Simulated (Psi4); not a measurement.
# GaH3F− ([GaFH3]-), run twice

Wanted: a single-point energy of GaH3F− ([GaFH3]-), DLPNO-MP2/def2-TZVPP (density fitting, density fitting for correlation, pno convergence loose).

Program for the calculation: Psi4 1.11.

## 1. The molecule

The species is GaH3F− (5 atoms), meant as a singlet with charge -1. SMILES: `[H][Ga-]([H])([H])[F]`. Geometry: a GFN2-xTB relaxation, a rough one for these elements and not checked as a minimum.

Bond lengths: Ga1–F2 1.780 Å, Ga1–H3 1.555 Å, Ga1–H4 1.553 Å, Ga1–H5 1.555 Å. Angles: F2–Ga1–H3 106.3°, F2–Ga1–H4 106.5°, F2–Ga1–H5 106.5°, H3–Ga1–H4 112.2°, H3–Ga1–H5 112.4°, H4–Ga1–H5 112.4°.

## 2. Try one

calc.inp reads:

```
memory 1.6 GB

molecule geom {
  -1 1
  Ga    -0.001630     0.000950    -0.092090
  F      0.012090    -0.018880     1.687450
  H      1.487040     0.011700    -0.540050
  H     -0.751680     1.294240    -0.514180
  H     -0.745820    -1.288010    -0.541120
  symmetry c1
}

set {
  basis def2-TZVPP
  pno_convergence loose
  scf_type df
  maxiter 2
}

energy_value = energy("dlpno-mp2")
print_variables()
```

Launch:

```bash
$ psi4 -i calc.inp -o calc.out -n 1
```

calc.out:

```text
Psi4 1.11 release

   => Loading Basis Set <=

    Name: DEF2-TZVPP
    Role: ORBITAL
    Keyword: BASIS

         ---------------------------------------------------------
                                   SCF
                              RHF Reference
                        1 Threads,   1525 MiB Core
         ---------------------------------------------------------

  ==> Geometry <==

    Molecular point group: c1
    Full point group: C1

    Geometry (in Angstrom), charge = -1, multiplicity = 1:

       Center              X                  Y                   Z               Mass
    ------------   -----------------  -----------------  -----------------  -----------------
         GA          -0.002804306234     0.003975266225    -0.357118488670    68.925573500000
         F            0.010915693766    -0.015854733775     1.422421511330    18.998403162730
         H            1.485865693766     0.014725266225    -0.805078488670     1.007825032230
         H           -0.752854306234     1.297265266225    -0.779208488670     1.007825032230
         H           -0.746994306234    -1.284984733775    -0.806148488670     1.007825032230

  Running in c1 symmetry.

  Rotational constants: A =      2.50887  B =      0.32102  C =      0.32096 [cm^-1]
  Rotational constants: A =  75214.12693  B =   9623.96884  C =   9622.07708 [MHz]
  Nuclear repulsion =  120.580453360537604

  Charge       = -1
  Multiplicity = 1
  Electrons    = 44
  Nalpha       = 22
  Nbeta        = 22

  ==> Algorithm <==

  SCF Algorithm Type is DF.
  DIIS enabled.
  MOM disabled.
  Fractional occupation disabled.
  Guess Type is SAD.
  Energy threshold   = 1.00e-08
  Density threshold  = 1.00e-08
  Integral threshold = 1.00e-12

  ==> Primary Basis <==

  Basis Set: DEF2-TZVPP
    Blend: DEF2-TZVPP
    Number of shells: 45
    Number of basis functions: 121
    Number of Cartesian functions: 136
    Spherical Harmonics?: true
    Max angular momentum: 3

   => Loading Basis Set <=

    Name: (DEF2-TZVPP AUX)
    Role: JKFIT
    Keyword: DF_BASIS_SCF

  ==> Integral Setup <==

  DFHelper Memory: AOs need 0.048 GiB; user supplied 1.118 GiB.
  SCF_SUBTYPE=INCORE selected. In-core MEM_DF algorithm will be used.
  Using in-core AOs.

  ==> MemDFJK: Density-Fitted J/K Matrices <==

    J tasked:                   Yes
    K tasked:                   Yes
    wK tasked:                   No
    Memory [MiB]:              1144
    Algorithm:                 Core
    Schwarz Cutoff:           1E-12
    Mask sparsity (%):       0.5737
    Fitting Condition:        1E-10

   => Auxiliary Basis Set <=

  Basis Set: (DEF2-TZVPP AUX)
    Blend: DEF2-UNIVERSAL-JKFIT
    Number of shells: 103
    Number of basis functions: 397
    Number of Cartesian functions: 524
    Spherical Harmonics?: true
    Max angular momentum: 5

  Minimum eigenvalue in the overlap matrix is 3.9816913273E-03.
  Reciprocal condition number of the overlap matrix is 8.2358721210E-04.
    Using symmetric orthogonalization.

  ==> Pre-Iterations <==

  SCF Guess: Superposition of Atomic Densities via on-the-fly atomic UHF (no occupation information).

   -------------------------
    Irrep   Nso     Nmo
   -------------------------
     A        121     121
   -------------------------
    Total     121     121
   -------------------------

  ==> Iterations <==

                           Total Energy        Delta E     RMS |[F,P]|

   @DF-RHF iter SAD: -2020.13550024897813   -2.02014e+03   0.00000e+00
   @DF-RHF iter   1: -2022.66272202085202   -2.52722e+00   2.54365e-02 ADIIS/DIIS
   @DF-RHF iter   2: -2019.71364720462907    2.94907e+00   4.58274e-02 ADIIS/DIIS

PsiException: Could not converge SCF iterations in 2 iterations.

  Failed to converge.

psi4.driver.p4util.exceptions.SCFConvergenceError: Could not converge SCF iterations in 2 iterations.

Printing out the relevant lines from the Psithon --> Python processed input file:
    core.IO.set_default_namespace("geom")
    core.set_global_option("BASIS", "def2-TZVPP")
    core.set_global_option("PNO_CONVERGENCE", "loose")
    core.set_global_option("SCF_TYPE", "df")
    core.set_global_option("MAXITER", 2)
--> energy_value = energy("dlpno-mp2")
    print_variables()

!-----------------------------------------------------!
!                                                     !
!  Could not converge SCF iterations in 2 iterations. !
!                                                     !
!-----------------------------------------------------!

    Psi4 run time: 0:00:00.86
```

Wall time 1.7 s (1 thread of Intel Xeon 6975P-C (Granite Rapids), shared host); peak memory 0.26 GiB.

## 3. Diagnosis

The run stopped without converging.

The telling line is `Could not converge SCF iterations in 2 iterations.`. What is wrong: the iteration cap is too low for convergence. To mend it: SCF iteration cap at its default in place of 2.

## 4. Second attempt

input.in reads:

```
memory 1.6 GB

molecule system {
  -1 1
  Ga    -0.001630     0.000950    -0.092090
  F      0.012090    -0.018880     1.687450
  H      1.487040     0.011700    -0.540050
  H     -0.751680     1.294240    -0.514180
  H     -0.745820    -1.288010    -0.541120
  units angstrom
  symmetry c1
}

set basis def2-TZVPP
set pno_convergence loose
set scf_type df

e_tot, wfn = energy('dlpno-mp2', return_wfn=True)
```

Launch:

```bash
$ psi4 -n 1 input.in input.out
```

input.out:

```text
[...]
  Running in c1 symmetry.
[...]
  Nuclear repulsion =  120.580453360537604
[...]
  Multiplicity = 1
[...]
  Nalpha       = 22
  Nbeta        = 22
[...]
    Number of basis functions: 121
[...]
   @DF-RHF iter   1: -2022.66272202085202   -2.52722e+00   2.54365e-02 ADIIS/DIIS
[...]
    Orbital Energies [Eh]
    ---------------------
    Doubly Occupied:
       1A   -378.554871     2A    -47.907319     3A    -42.234715
       4A    -42.234711     5A    -42.234638     6A    -25.990544
       7A     -6.138785     8A     -4.232351     9A     -4.231998
      10A     -4.231988    11A     -1.277319    12A     -0.946846
      13A     -0.946826    14A     -0.943939    15A     -0.940753
      16A     -0.940736    17A     -0.437743    18A     -0.367977
      19A     -0.367964    20A     -0.317887    21A     -0.198241
      22A     -0.197981
[...]
  @DF-RHF Final Energy: -2024.52622896615594
   => Energetics <=
    Nuclear Repulsion Energy =            120.5804533605376037
    One-Electron Energy =               -3078.4610965956676409
    Two-Electron Energy =                 933.3544142689744376
    Total Energy =                      -2024.5262289661559407
[...]
 Multipole Moments:
 ------------------------------------------------------------------------------------
     Multipole            Electronic (a.u.)      Nuclear  (a.u.)        Total (a.u.)
 ------------------------------------------------------------------------------------
 L = 1.  Multiply by 2.5417464519 to convert [e a0] to [Debye]
 Dipole X            :         -0.0004273           -0.0050553           -0.0054827
 Dipole Y            :         -0.0121825            0.0142607            0.0020782
 Dipole Z            :          1.1004416           -1.2459248           -0.1454832
 Magnitude           :                                                    0.1456013
[...]
  @LMP2 iter  11:  -0.693809092044 -4.206e-10  6.624e-07
[...]
```

Run time: 4.5 s. Hardware: 1 thread of Intel Xeon 6975P-C (Granite Rapids), shared host; peak memory 0.29 GiB.

## 5. Outcome

Level: DLPNO-MP2/def2-TZVPP (density fitting, density fitting for correlation, pno convergence loose).

| quantity | value |
| --- | --- |
| total energy | -2025.22053 Eh |
| HOMO energy (Hartree–Fock orbitals) | -5.39 eV |
| LUMO energy (Hartree–Fock orbitals) | 8.39 eV |
| HOMO–LUMO gap (to an unbound level, set by the basis) | 13.77 eV |
| correlation energy | -694.3 mEh |
